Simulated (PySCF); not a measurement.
# AuCl4−: NMR shieldings

Aim: compute the NMR shieldings of AuCl4− (`[Cl][Au-]([Cl])([Cl])[Cl]`).

Computed with PySCF 2.14.0 and routines of our own; the level stands in each step. Atoms count from 0.

4 further runs of the same task are left out: 4 for a known fault of the program.

### Step 1. The system as given

5 atoms, charge -1, multiplicity 1; geometry from: GFN2-xTB.

### Step 2. Relaxing the molecule at PBE0-D3(BJ)/def2-SVP

What the job is given:

```
{"job": {"xc": "PBE0", "basis": "def2-SVP", "d3": "d3bj", "grid": 1, "maxiter": 30, "shake": 0.03, "kind": "geom"}, "charge": -1, "multiplicity": 1}
Au     0.061420    -0.076870     0.031090
Cl     2.252610    -0.039140    -0.007080
Cl    -0.036580     2.261070    -0.021320
Cl    -2.168270     0.033660    -0.018860
Cl    -0.034340    -2.289190    -0.045950
```

Launch:

```sh
OMP_NUM_THREADS=1 python heavy_run.py task.json out
```

The driver reads the jobs from task.json and runs them one after another.

Output:

```text
step   0  E = -1975.52610428  max force = 0.046210
step   1  E = -1975.53682960  max force = 0.015037
step   2  E = -1975.53572224  max force = 0.008428
step   3  E = -1975.53830556  max force = 0.002360
step   4  E = -1975.53852773  max force = 0.000989
step   5  E = -1975.53853581  max force = 0.000500
step   6  E = -1975.53853877  max force = 0.000065
optimisation converged
```

Wall time 34 s (1 thread of Arm Neoverse V2, shared host); peak memory 0.4 GiB.

Relaxation path: (the energy doesn't fall at every step)

| step | energy from step 0 (eV) | largest force component (eV/Å) |
| --- | --- | --- |
| 0 | 0.0000 | 2.3762 |
| 1 | -0.2919 | 0.7732 |
| 2 | -0.2617 | 0.4334 |
| 3 | -0.3320 | 0.1214 |
| 4 | -0.3381 | 0.0509 |
| 5 | -0.3383 | 0.0257 |
| 6 | -0.3384 | 0.0033 |

Close pairs (by a distance rule), those that changed most:

| bond | before (Å) | after (Å) | change (Å) |
| --- | --- | --- | --- |
| Au0–Cl1 | 2.192 | 2.320 | +0.128 |
| Au0–Cl4 | 2.216 | 2.320 | +0.104 |
| Au0–Cl3 | 2.233 | 2.320 | +0.087 |
| Au0–Cl2 | 2.341 | 2.320 | -0.021 |

The end geometry stands in the next job.

| at the end point | value |
| --- | --- |
| point group (found at 0.08 Å tolerance) | D4h |
| rotational constants (GHz, main isotopes) | 1.343, 1.342, 0.671 |

### Step 3. NMR shieldings: PBE0/pcSseg-1 Au:us-x2c-TZVPall-2c, spin–orbit

What the job is given:

```
{"job": {"xc": "PBE0", "basis": {"default": "pcSseg-1", "Au": "us-x2c-TZVPall-2c"}, "rel": "so", "kind": "hnmr"}, "charge": -1, "multiplicity": 1}
Au     0.014993    -0.022157    -0.012377
Cl     2.334937    -0.039856    -0.004555
Cl     0.032779     2.297780    -0.000028
Cl    -2.304690    -0.004074    -0.017411
Cl    -0.003179    -2.342163    -0.027749
```

Method: PBE0/pcSseg-1 Au:us-x2c-TZVPall-2c GIAO NMR shielding, X2C with spin-orbit coupling, screened-nuclear two-electron part, Gaussian nuclei, gas phase.

Output:

```text
spin-free SCF
coarse grid: 34200 points
cycle   1  E = -20859.2965335015  dE = -2.762e-01  |g| = 1.717e+00  |ddm| = 2.691e+00
cycle   2  E = -20858.3899634738  dE =  9.066e-01  |g| = 2.940e+00  |ddm| = 3.753e+00
cycle   3  E = -20859.6363109679  dE = -1.246e+00  |g| = 2.062e-01  |ddm| = 2.794e+00
cycle   4  E = -20859.6390759594  dE = -2.765e-03  |g| = 8.995e-02  |ddm| = 1.817e-01
cycle   5  E = -20859.6405648067  dE = -1.489e-03  |g| = 8.884e-03  |ddm| = 8.361e-02
cycle   6  E = -20859.6405716933  dE = -6.887e-06  |g| = 7.034e-03  |ddm| = 1.491e-02
cycle   7  E = -20859.6405817266  dE = -1.003e-05  |g| = 4.069e-04  |ddm| = 6.814e-03
cycle   8  E = -20859.6405817520  dE = -2.543e-08  |g| = 1.125e-04  |ddm| = 3.859e-04
final grid: 62576 points
cycle   9  E = -20859.6343866531  dE = -2.443e-05  |g| = 2.311e-03  |ddm| = 1.833e-03
cycle  10  E = -20859.6343866219  dE =  3.125e-08  |g| = 5.152e-04  |ddm| = 6.211e-04
cycle  11  E = -20859.6343865214  dE =  1.004e-07  |g| = 9.625e-04  |ddm| = 1.142e-03
cycle  12  E = -20859.6343866635  dE = -1.421e-07  |g| = 7.017e-05  |ddm| = 7.341e-04
cycle  13  E = -20859.6343866646  dE = -1.077e-09  |g| = 7.402e-06  |ddm| = 6.797e-05
converged SCF energy = -20859.6343866646
two-component SCF
cycle   1  E = -20848.7102526717  dE = -2.085e+04  |FDS-SDF| = 4.266e+02
cycle   2  E = -20878.4607231889  dE = -2.975e+01  |FDS-SDF| = 1.771e+00
cycle   3  E = -20878.4667626975  dE = -6.040e-03  |FDS-SDF| = 8.841e-02
cycle   4  E = -20878.4672240301  dE = -4.613e-04  |FDS-SDF| = 4.933e-02
cycle   5  E = -20878.4674240557  dE = -2.000e-04  |FDS-SDF| = 2.574e-02
cycle   6  E = -20878.4675711785  dE = -1.471e-04  |FDS-SDF| = 7.520e-03
cycle   7  E = -20878.4676666326  dE = -9.545e-05  |FDS-SDF| = 4.185e-03
cycle   8  E = -20878.4676955866  dE = -2.895e-05  |FDS-SDF| = 1.100e-03
cycle   9  E = -20878.4676980631  dE = -2.476e-06  |FDS-SDF| = 4.709e-04
cycle  10  E = -20878.4676985968  dE = -5.337e-07  |FDS-SDF| = 1.047e-04
cycle  11  E = -20878.4676986167  dE = -1.989e-08  |FDS-SDF| = 2.306e-05
converged, E = -20878.4676986167

Field gradients (au) and densities at the nuclei (bohr^-3)
atom        Vxx        Vyy        Vzz        centre      nuclear mean
  0 Au    -0.0614    -0.0654     0.1267    2097636.851    1957078.626
  1 Cl    -1.4260    -1.8522     3.2782       2817.110       2817.058
  2 Cl    -1.4263    -1.8527     3.2791       2817.110       2817.058
  3 Cl    -1.4261    -1.8527     3.2788       2817.110       2817.058
  4 Cl    -1.4262    -1.8524     3.2787       2817.110       2817.058
without picture change
  0 Au                           1.9464                   5571884.515

Core orbital energies (eV)
atom   shell        mean    spread
  0 Au 1s       -80621.545   0.000
  0 Au 2s       -14259.295   0.000
  0 Au 3s        -3382.640   0.000
  0 Au 4s         -742.907   0.000
  0 Au 5s         -112.730   0.000
  0 Au 2p1/2    -13667.659   0.000
  0 Au 2p3/2    -11837.949   0.037
  0 Au 3p1/2     -3117.103   0.000
  0 Au 3p3/2     -2711.224   0.078
  0 Au 4p1/2      -629.311   0.000
  0 Au 4p3/2      -531.606   0.212
  0 Au 5p1/2       -75.313   0.000
  0 Au 5p3/2       -58.577   0.501
  0 Au 3d3/2     -2272.163   0.064
  0 Au 3d5/2     -2185.172   0.070
  0 Au 4d3/2      -345.826   0.211
  0 Au 4d5/2      -327.389   0.250
  0 Au 4f5/2       -87.452   0.329
  0 Au 4f7/2       -83.700   0.352
  1 Cl 1s        -2772.937   0.000
  1 Cl 2s         -256.593   0.000
  1 Cl 3s          -18.344   0.000
  1 Cl 2p1/2      -194.437   0.000
  1 Cl 2p3/2      -192.755   0.146
  2 Cl 1s        -2772.938   0.000
  2 Cl 2s         -256.593   0.000
  2 Cl 3s          -18.345   0.000
  2 Cl 2p1/2      -194.438   0.000
  2 Cl 2p3/2      -192.756   0.146
  3 Cl 1s        -2772.938   0.000
  3 Cl 2s         -256.593   0.000
  3 Cl 3s          -18.346   0.000
  3 Cl 2p1/2      -194.438   0.000
  3 Cl 2p3/2      -192.756   0.146
  4 Cl 1s        -2772.938   0.000
  4 Cl 2s         -256.593   0.000
  4 Cl 3s          -18.344   0.000
  4 Cl 2p1/2      -194.437   0.000
  4 Cl 2p3/2      -192.755   0.146

vertical triplet (scalar unrestricted SCF): 2.331 eV

Shielding tensors (ppm)
atom      isotropic    diamagn.    paramagn.     s11        s22        s33       span
  0 Au     9322.44     8446.28      876.16    5801.76   11081.69   11083.88    5282.11
  1 Cl      728.17     1122.45     -394.29     336.14     734.22    1114.13     777.99
  2 Cl      727.87     1122.47     -394.60     335.92     733.67    1114.03     778.11
  3 Cl      728.20     1122.47     -394.27     336.15     734.38    1114.07     777.92
  4 Cl      727.94     1122.45     -394.50     336.02     733.71    1114.10     778.08
```

Wall time 6 min (1 thread of Arm Neoverse V2, shared host); peak memory 1.5 GiB.

From this job:

| quantity | value |
| --- | --- |
| energy from spin-orbit coupling | -18.8333 Eh |

### Step 4. NMR shieldings: PBE0/pcSseg-1 Au:us-x2c-TZVPall-2c, spin-free

What the job is given:

```
{"job": {"xc": "PBE0", "basis": {"default": "pcSseg-1", "Au": "us-x2c-TZVPall-2c"}, "rel": "sf", "kind": "hnmr"}, "charge": -1, "multiplicity": 1}
Au     0.014993    -0.022157    -0.012377
Cl     2.334937    -0.039856    -0.004555
Cl     0.032779     2.297780    -0.000028
Cl    -2.304690    -0.004074    -0.017411
Cl    -0.003179    -2.342163    -0.027749
```

With the program's defaults for keys left out, this is: PBE0/pcSseg-1 Au:us-x2c-TZVPall-2c GIAO NMR shielding, spin-free X2C, Gaussian nuclei, gas phase.

Output:

```text
spin-free SCF
coarse grid: 34200 points
cycle   1  E = -20859.2965335015  dE = -2.762e-01  |g| = 1.717e+00  |ddm| = 2.691e+00
cycle   2  E = -20858.3899634738  dE =  9.066e-01  |g| = 2.940e+00  |ddm| = 3.753e+00
cycle   3  E = -20859.6363109679  dE = -1.246e+00  |g| = 2.062e-01  |ddm| = 2.794e+00
cycle   4  E = -20859.6390759594  dE = -2.765e-03  |g| = 8.995e-02  |ddm| = 1.817e-01
cycle   5  E = -20859.6405648067  dE = -1.489e-03  |g| = 8.884e-03  |ddm| = 8.361e-02
cycle   6  E = -20859.6405716933  dE = -6.887e-06  |g| = 7.034e-03  |ddm| = 1.491e-02
cycle   7  E = -20859.6405817266  dE = -1.003e-05  |g| = 4.069e-04  |ddm| = 6.814e-03
cycle   8  E = -20859.6405817520  dE = -2.543e-08  |g| = 1.125e-04  |ddm| = 3.859e-04
final grid: 62576 points
cycle   9  E = -20859.6343866531  dE = -2.443e-05  |g| = 2.311e-03  |ddm| = 1.833e-03
cycle  10  E = -20859.6343866219  dE =  3.125e-08  |g| = 5.152e-04  |ddm| = 6.211e-04
cycle  11  E = -20859.6343865214  dE =  1.004e-07  |g| = 9.625e-04  |ddm| = 1.142e-03
cycle  12  E = -20859.6343866635  dE = -1.421e-07  |g| = 7.017e-05  |ddm| = 7.341e-04
cycle  13  E = -20859.6343866646  dE = -1.077e-09  |g| = 7.402e-06  |ddm| = 6.797e-05
converged SCF energy = -20859.6343866646
check of the scalar solution
cycle   1  E = -20859.6343866648  dE = -2.086e+04  |FDS-SDF| = 7.402e-06
cycle   2  E = -20859.6343866648  dE =  1.091e-11  |FDS-SDF| = 1.171e-05
converged, E = -20859.6343866648

Field gradients (au) and densities at the nuclei (bohr^-3)
atom        Vxx        Vyy        Vzz        centre      nuclear mean
  0 Au     0.2539     0.2577    -0.5115    2084451.221    1944155.186
  1 Cl    -1.4422    -1.8740     3.3161       2817.128       2817.076
  2 Cl    -1.4426    -1.8745     3.3170       2817.128       2817.076
  3 Cl    -1.4423    -1.8744     3.3167       2817.128       2817.076
  4 Cl    -1.4425    -1.8742     3.3166       2817.128       2817.076
without picture change
  0 Au                           2.0341                   5572876.092

Core orbital energies (eV)
atom   shell        mean    spread
  0 Au 1s       -80641.387   0.000
  0 Au 2s       -14264.029   0.000
  0 Au 3s        -3384.080   0.000
  0 Au 4s         -743.261   0.000
  0 Au 5s         -112.694   0.000
  0 Au 2p       -12386.224   0.060
  0 Au 3p        -2834.064   0.116
  0 Au 4p         -561.050   0.311
  0 Au 5p          -63.479   0.798
  0 Au 3d        -2220.415   0.089
  0 Au 4d         -334.790   0.327
  0 Au 4f          -85.378   0.372
  1 Cl 1s        -2772.941   0.000
  1 Cl 2s         -256.596   0.000
  1 Cl 3s          -18.338   0.000
  1 Cl 2p         -193.318   0.236
  2 Cl 1s        -2772.942   0.000
  2 Cl 2s         -256.596   0.000
  2 Cl 3s          -18.338   0.000
  2 Cl 2p         -193.319   0.236
  3 Cl 1s        -2772.942   0.000
  3 Cl 2s         -256.597   0.000
  3 Cl 3s          -18.339   0.000
  3 Cl 2p         -193.319   0.236
  4 Cl 1s        -2772.941   0.000
  4 Cl 2s         -256.596   0.000
  4 Cl 3s          -18.338   0.000
  4 Cl 2p         -193.319   0.236

Shielding tensors (ppm)
atom      isotropic    diamagn.    paramagn.     s11        s22        s33       span
  0 Au     4692.57     9774.69    -5082.11    1600.42    6238.02    6239.28    4638.86
  1 Cl      781.19     1140.02     -358.83     406.95     855.28    1081.35     674.39
  2 Cl      780.92     1140.04     -359.12     406.64     854.80    1081.33     674.69
  3 Cl      781.26     1140.04     -358.78     406.96     855.53    1081.29     674.33
  4 Cl      780.97     1140.02     -359.05     406.77     854.78    1081.36     674.59
```

Run time: 77 s. Hardware: 1 thread of Arm Neoverse V2, shared host; peak memory 1.2 GiB.

### Step 5. Shieldings side by side

| run | Au0 | Cl3 | Cl2 | Cl1 | Cl4 | time |
| --- | --- | --- | --- | --- | --- | --- |
| step 3, PBE0/pcSseg-1 Au:us-x2c-TZVPall-2c, spin–orbit | 9322.4 | 728.2 | 727.9 | 728.2 | 727.9 | 6 min |
| step 4, PBE0/pcSseg-1 Au:us-x2c-TZVPall-2c, spin-free | 4692.6 | 781.3 | 780.9 | 781.2 | 781.0 | 77 s |

### Step 6. What came out

| quantity | value |
| --- | --- |
| point group | D4h |
| rotational constants (main isotopes) | 1.34, 1.34, 0.67 GHz |
| energy from spin-orbit coupling (step 3, PBE0/pcSseg-1 Au:us-x2c-TZVPall-2c, spin–orbit) | -18.8333 Eh |
| shieldings (step 3, PBE0/pcSseg-1 Au:us-x2c-TZVPall-2c, spin–orbit) | Au0 9322.4, Cl1 728.2, Cl2 727.9, Cl3 728.2, Cl4 727.9 ppm |
| shieldings (step 4, PBE0/pcSseg-1 Au:us-x2c-TZVPall-2c, spin-free) | Au0 4692.6, Cl1 781.2, Cl2 780.9, Cl3 781.3, Cl4 781.0 ppm |

What this shows: The start was shaken at random, so part of the energy gained undoes that. Over 6 steps the energy fell by 0.338 eV; of the close pairs, Au0–Cl1 changed most, 2.192 to 2.320 Å. No frequency check was run at this level, so the end point may be a saddle. A contracted two-component basis is stiff near heavy nuclei, so the absolute shieldings of the heavy atoms from it are rough. In step 3, Au0 has the widest tensor, 5282 ppm. Au0 moves most between the runs, by 4630 ppm; the labels say what changes from run to run.
